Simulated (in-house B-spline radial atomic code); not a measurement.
# Db⁵⁺: a fraction of an electron moved 5f → 6f, part 2 of 2

Aim: the energy of Db⁵⁺ as a fraction of an electron is moved 5f → 6f, to see how far it bends away from a straight line.

Calculated with an in-house B-spline radial atomic code; scalar-relativistic (X2C) PBE0, spin-polarised. Aim: the energy of Db⁵⁺ as a fraction of an electron is moved 5f → 6f, to see how far it bends away from a straight line.

## Step 9: 0.875 electron moved 5f → 6f

Input settings:

```ini
Z = 105
electrons = 100.0
configuration = [Rn] 5f13.125 6f0.875
hamiltonian = x2c
method = pbe0
spin_polarised = True
nucleus = fermi
rms_radius = 5.959947587995139
mass_number = 268
atomic_mass = 268.125669
speed_of_light = 137.035999084
```

Result record:

```text
{
  "status": "converged",
  "scf [iteration, energy, orbital gradient]": [
    [1, -39496.3527217, 2.46],
    [2, -39506.4173301, 0.604],
    [3, -39513.6484807, 0.129],
    [4, -39513.8678849, 0.0471],
    [5, -39513.8918449, 0.0207],
    [6, -39513.8948978, 0.00144],
    [7, -39513.894905, 0.00011],
    [8, -39513.8949051, 6.82e-05],
    [9, -39513.8949052, 4.52e-06],
    [10, -39513.8949052, 1.99e-07]
  ],
  "energy [hartree]": {"total": -39513.8949052, "kinetic": 52919.2637297, "nuclear": -106046.983078, "coulomb": 14239.882716, "exact_exchange": -153.567912135, "xc": -472.490360626},
  "orbitals [hartree, bohr; first row names the columns]": [
    ["name", "occ", "eps", "<r>"],
    ["1s up", 1.0, -5919.2929, 0.010028],
    ["1s down", 1.0, -5919.293, 0.010028],
    ["2s up", 1.0, -1171.1168, 0.04515],
    ["2s down", 1.0, -1171.1165, 0.04515],
    ["2p up", 3.0, -930.91849, 0.044107],
    ["2p down", 3.0, -930.91815, 0.044107],
    ["3s up", 1.0, -310.5771, 0.11937],
    ["3s down", 1.0, -310.56873, 0.11937],
    ["3p up", 3.0, -245.4076, 0.12617],
    ["3p down", 3.0, -245.39818, 0.12617],
    ["3d up", 5.0, -195.09272, 0.1172],
    ["3d down", 5.0, -195.08386, 0.11719],
    ["4s up", 1.0, -87.399634, 0.25696],
    ["4s down", 1.0, -87.394571, 0.25697],
    ["4p up", 3.0, -66.049859, 0.28117],
    ["4p down", 3.0, -66.045613, 0.28117],
    ["4d up", 5.0, -47.062284, 0.29252],
    ["4d down", 5.0, -47.057289, 0.2925],
    ["5s up", 1.0, -22.939429, 0.5171],
    ["5s down", 1.0, -22.914643, 0.51692],
    ["5p up", 3.0, -15.924147, 0.58622],
    ["5p down", 3.0, -15.892479, 0.58602],
    ["4f up", 7.0, -29.268565, 0.28066],
    ["4f down", 7.0, -29.258784, 0.28067],
    ["5d up", 5.0, -9.2629577, 0.6745],
    ["5d down", 5.0, -9.2235239, 0.67439],
    ["6s up", 1.0, -5.4709783, 1.097],
    ["6s down", 1.0, -5.4488981, 1.0977],
    ["6p up", 3.0, -3.641288, 1.3323],
    ["6p down", 3.0, -3.6227229, 1.3323],
    ["5f up", 7.0, -3.2942069, 0.86856],
    ["5f down", 6.125, -3.2346739, 0.8709],
    ["6f up", 0.875, -0.96785563, 3.1109]
  ],
  "sum_r [bohr^k]": {"-1": 1084.241, "1": 47.21816, "2": 47.04559},
  "energy_minus_base [hartree]": 1.88878382
}
```

Run time: 0.56 s. Hardware: 1 thread, shared host.

## Step 10: 1 electron moved 5f → 6f

The settings differ from step 9 so:

```diff
@@ -2,3 +2,3 @@
 electrons = 100.0
-configuration = [Rn] 5f13.125 6f0.875
+configuration = [Rn] 5f13 6f1
 hamiltonian = x2c
```

Result record:

```text
{
  "status": "converged",
  "scf [iteration, energy, orbital gradient]": [
    [1, -39495.9259779, 2.46],
    [2, -39506.1648562, 0.602],
    [3, -39513.3613031, 0.129],
    [4, -39513.5825766, 0.0472],
    [5, -39513.6065964, 0.0206],
    [6, -39513.6096375, 0.00142],
    [7, -39513.6096447, 9.86e-05],
    [8, -39513.6096447, 5.1e-05],
    [9, -39513.6096448, 5.14e-06],
    [10, -39513.6096448, 1.53e-07]
  ],
  "energy [hartree]": {"total": -39513.6096448, "kinetic": 52919.1088825, "nuclear": -106041.014591, "coulomb": 14234.2407208, "exact_exchange": -153.529051896, "xc": -472.415605233},
  "orbitals [hartree, bohr; first row names the columns]": [
    ["name", "occ", "eps", "<r>"],
    ["1s up", 1.0, -5919.3505, 0.010028],
    ["1s down", 1.0, -5919.3506, 0.010028],
    ["2s up", 1.0, -1171.1764, 0.04515],
    ["2s down", 1.0, -1171.176, 0.04515],
    ["2p up", 3.0, -930.97801, 0.044107],
    ["2p down", 3.0, -930.97763, 0.044107],
    ["3s up", 1.0, -310.63916, 0.11937],
    ["3s down", 1.0, -310.62954, 0.11937],
    ["3p up", 3.0, -245.46972, 0.12617],
    ["3p down", 3.0, -245.45889, 0.12617],
    ["3d up", 5.0, -195.15475, 0.1172],
    ["3d down", 5.0, -195.14456, 0.11719],
    ["4s up", 1.0, -87.460702, 0.25696],
    ["4s down", 1.0, -87.454886, 0.25696],
    ["4p up", 3.0, -66.110667, 0.28117],
    ["4p down", 3.0, -66.105788, 0.28117],
    ["4d up", 5.0, -47.123059, 0.29251],
    ["4d down", 5.0, -47.11732, 0.2925],
    ["5s up", 1.0, -22.999995, 0.51708],
    ["5s down", 1.0, -22.971527, 0.51686],
    ["5p up", 3.0, -15.983855, 0.58614],
    ["5p down", 3.0, -15.947504, 0.5859],
    ["4f up", 7.0, -29.329883, 0.28066],
    ["4f down", 7.0, -29.318647, 0.28067],
    ["5d up", 5.0, -9.3207869, 0.6742],
    ["5d down", 5.0, -9.275556, 0.67408],
    ["6s up", 1.0, -5.5152261, 1.0952],
    ["6s down", 1.0, -5.4899078, 1.0961],
    ["6p up", 3.0, -3.6777552, 1.3288],
    ["6p down", 3.0, -3.6565001, 1.3288],
    ["5f up", 7.0, -3.346278, 0.8662],
    ["5f down", 6.0, -3.2780188, 0.86884],
    ["6f up", 1.0, -0.98069473, 3.0806]
  ],
  "sum_r [bohr^k]": {"-1": 1084.184, "1": 47.41065, "2": 47.92948},
  "energy_minus_base [hartree]": 2.17404422
}
```

Wall time 0.56 s (1 thread, shared host).

## Step 11: The energy along the path

The summary covers parts 1 to 2.

| fraction | energy change (eV) | less the straight line (eV) | level 5f down (eV) | level 6f up (eV) | sum of <r²> (bohr²) |
| --- | --- | --- | --- | --- | --- |
| 0 | 0.0000 | 0.0000 | -79.519 | empty | 39.496 |
| 0.125 | 7.0309 | -0.3639 | -80.758 | -24.166 | 40.726 |
| 0.25 | 14.1582 | -0.6315 | -81.989 | -24.540 | 41.907 |
| 0.375 | 21.3934 | -0.7911 | -83.212 | -24.900 | 43.036 |
| 0.5 | 28.7358 | -0.8435 | -84.427 | -25.262 | 44.114 |
| 0.625 | 36.1844 | -0.7899 | -85.634 | -25.624 | 45.140 |
| 0.75 | 43.7381 | -0.6310 | -86.831 | -25.982 | 46.117 |
| 0.875 | 51.3964 | -0.3675 | -88.020 | -26.337 | 47.046 |
| 1 | 59.1588 | 0.0000 | -89.199 | -26.686 | 47.929 |

**Reading.** From fraction 0 to 1 the energy changes by 59.159 eV. It sags under the straight line by up to 0.84 eV (at 0.5). Slater's transition state, the slope from the orbital energies at fraction 0.5 (Janak's theorem), gives 59.165 eV for the whole step. Here exact exchange is taken at spherical fractional occupations, which leaves self-interaction in open p, d and f shells; that spoils the energies somewhat, at whole numbers too.
